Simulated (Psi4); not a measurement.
**B3LYP/6-31G(d) (Cartesian functions) run of BH2SeCl (SMILES ClB[SeH])**

What is the vertical singlet–triplet gap of BH2SeCl at B3LYP/6-31G* (Cartesian functions)? 

Program for the calculation: Psi4 1.11.

## (1) Starting point

BH2SeCl: 5 atoms, total charge 0, spin state singlet. SMILES: `ClB[SeH]`. Geometry: relaxed at PBE0-D4/def2-TZVP. This is one conformer, not always the lowest.

Bond lengths: Cl1–B2 1.743 Å, B2–Se3 1.916 Å, B2–H4 1.188 Å, Se3–H5 1.469 Å. Angles: Cl1–B2–Se3 118.9°, Cl1–B2–H4 119.6°, Se3–B2–H4 121.5°, B2–Se3–H5 94.6°.

## (2) The energy at B3LYP/6-31G(d) (Cartesian functions)

run.py reads:

```python
import numpy as np
from ase.calculators.psi4 import Psi4
from ase import Atoms

atoms = Atoms(['Cl', 'B', 'Se', 'H', 'H'], positions=[
    [-2.133400, -0.290000, -0.272300],
    [-0.406800, -0.344500, -0.042400],
    [0.577100, 1.299700, -0.015900],
    [0.133400, -1.393500, 0.094000],
    [1.879500, 0.654700, 0.195200],
])
calc = Psi4(atoms=atoms, method='b3lyp', basis='6-31G*', memory='1600MB', num_threads=1, charge=0, multiplicity=1, label='calc')
calc.psi4.set_options({'puream': False, 'e_convergence': 1e-09, 'd_convergence': 1e-08, 'scf_type': 'pk', 'dft_radial_points': 99, 'dft_spherical_points': 590})
atoms.calc = calc

print(f'energy: {atoms.get_potential_energy():.6f} eV')
```

Run with:

```console
$ python run.py
```

calc.dat:

```text
[...]
  Running in c1 symmetry.
[...]
  Nuclear repulsion =  197.787959191524664
[...]
  Multiplicity = 1
[...]
  Nalpha       = 29
  Nbeta        = 29
[...]
    Number of basis functions: 73
[...]
   @RKS iter   1: -2886.83380850991034   -1.83069e+00   3.15890e-02 ADIIS/DIIS
[...]
   @RKS iter  11: -2887.60310592965698   -4.68390e-11   9.55887e-09 DIIS
[...]
    Orbital Energies [Eh]
    ---------------------
    Doubly Occupied:
       1A   -453.917408     2A   -101.553942     3A    -58.114020
       4A    -52.171218     5A    -52.169662     6A    -52.168901
       7A     -9.472459     8A     -7.848184     9A     -7.233620
      10A     -7.228754    11A     -7.226737    12A     -6.831235
      13A     -5.792956    14A     -5.787360    15A     -5.783691
      16A     -2.125805    17A     -2.124295    18A     -2.120920
      19A     -2.116586    20A     -2.116565    21A     -0.851167
      22A     -0.733408    23A     -0.508159    24A     -0.439228
      25A     -0.397557    26A     -0.361376    27A     -0.356472
      28A     -0.303612    29A     -0.274355
[...]
  @RKS Final Energy: -2887.60310592965698
   => Energetics <=
    Nuclear Repulsion Energy =            197.7879591915246635
    One-Electron Energy =               -4406.3887126618428738
    Two-Electron Energy =                1417.7089925916584434
    DFT Exchange-Correlation Energy =     -96.7113450509970107
    Empirical Dispersion Energy =           0.0000000000000000
    VV10 Nonlocal Energy =                  0.0000000000000000
    Total Energy =                      -2887.6031059296569765
[...]
 Multipole Moments:
 ------------------------------------------------------------------------------------
     Multipole            Electronic (a.u.)      Nuclear  (a.u.)        Total (a.u.)
 ------------------------------------------------------------------------------------
 L = 1.  Multiply by 2.5417464519 to convert [e a0] to [Debye]
 Dipole X            :          5.5563686           -4.9913571            0.5650115
 Dipole Y            :          6.7902535           -6.8856145           -0.0953610
 Dipole Z            :          0.3051888           -0.2251242            0.0800646
 Magnitude           :                                                    0.5785689
[...]
```

Standard output:

```text
Memory set to   1.490 GiB by Python driver.
  Threads set to 1 by Python driver.

  Memory set to   1.490 GiB by Python driver.
  Threads set to 1 by Python driver.
energy: -78575.682801 eV
```

It took 6 s on 1 thread of Intel Xeon 6975P-C (Granite Rapids), shared host; peak memory 0.75 GiB.

## (3) The triplet: energy and forces at UB3LYP/6-31G(d) (Cartesian functions)

input.inp reads:

```
memory 1600 MB

molecule {
  0 3
  Cl
  B 1 R2
  Se 2 R3 1 A3
  H 2 R4 1 A4 3 D4
  H 3 R5 2 A5 4 D5

  R2 = 1.742691
  R3 = 1.916287
  A3 = 118.92677
  R4 = 1.18778
  A4 = 119.56216
  D4 = 179.99479
  R5 = 1.468616
  A5 = 94.61662
  D5 = 0.00492
  symmetry c1
  no_reorient
  no_com
}

set basis 6-31G*
set reference uks
set puream false
set e_convergence 1e-09
set d_convergence 1e-08
set scf_type pk
set dft_radial_points 99
set dft_spherical_points 590
set maxiter 200

e_tot, wfn = gradient('b3lyp', return_wfn=True)
```

Run with:

```console
$ psi4 -i input.inp -o input.out -n 1
```

input.out (excerpt; [...] marks lines left out):

```text
[...]
  Running in c1 symmetry.
[...]
  Nuclear repulsion =  197.787950947587547
[...]
  Multiplicity = 3
[...]
  Nalpha       = 30
  Nbeta        = 28
[...]
    Number of basis functions: 73
[...]
   @UKS iter   1: -2886.55496213018023   -1.55184e+00   3.18503e-02 DIIS/ADIIS
[...]
   @UKS iter  15: -2887.43146664721280   -6.36646e-12   8.83364e-09 DIIS
[...]
   @S^2 Observed:                2.005771508E+00
[...]
  @UKS Final Energy: -2887.43146664721280
   => Energetics <=
    Nuclear Repulsion Energy =            197.7879509475875466
    One-Electron Energy =               -4404.7838529259443021
    Two-Electron Energy =                1416.2808817378181629
    DFT Exchange-Correlation Energy =     -96.7164464066747769
    Empirical Dispersion Energy =           0.0000000000000000
    VV10 Nonlocal Energy =                  0.0000000000000000
    Total Energy =                      -2887.4314666472128010
[...]
 Multipole Moments:
 ------------------------------------------------------------------------------------
     Multipole            Electronic (a.u.)      Nuclear  (a.u.)        Total (a.u.)
 ------------------------------------------------------------------------------------
 L = 1.  Multiply by 2.5417464519 to convert [e a0] to [Debye]
 Dipole X            :         -0.0002076            0.0001068           -0.0001008
 Dipole Y            :         -8.1462596            7.0513771           -1.0948824
 Dipole Z            :          5.9948192           -4.7596326            1.2351866
 Magnitude           :                                                    1.6505918
[...]
  -Total Gradient:
     Atom            X                  Y                   Z
    ------   -----------------  -----------------  -----------------
       1       -0.000002061602     0.008279934971     0.028904306270
       2        0.000011594474    -0.054329361534    -0.003734251091
       3       -0.000005270863     0.043367350400    -0.013352587720
       4       -0.000006190518     0.003650336056    -0.004445721165
       5        0.000001928821    -0.000968020386    -0.007378352640
[...]
```

Wall time 13 s (1 thread of Intel Xeon 6975P-C (Granite Rapids), shared host); peak memory 0.71 GiB.

## (4) Outcome

At B3LYP/6-31G* (Cartesian functions):

| quantity | value |
| --- | --- |
| singlet: total energy | -2887.60311 Eh |
| singlet: dipole moment | 1.47 D |
| singlet: HOMO energy | -7.47 eV |
| singlet: LUMO energy | -1.40 eV |
| singlet: HOMO–LUMO gap | 6.07 eV |
| triplet: total energy | -2887.43147 Eh |
| triplet: dipole moment | 4.20 D |
| triplet: HOMO energy (highest over α and β) | -2.90 eV |
| triplet: ⟨S²⟩ | 2.006 |
| triplet: largest force on an atom | 2.800 eV/Å |
| vertical energy of the triplet above the singlet | 4.671 eV |

In words: At this shape the triplet lies 4.67 eV (108 kcal/mol) above the singlet.
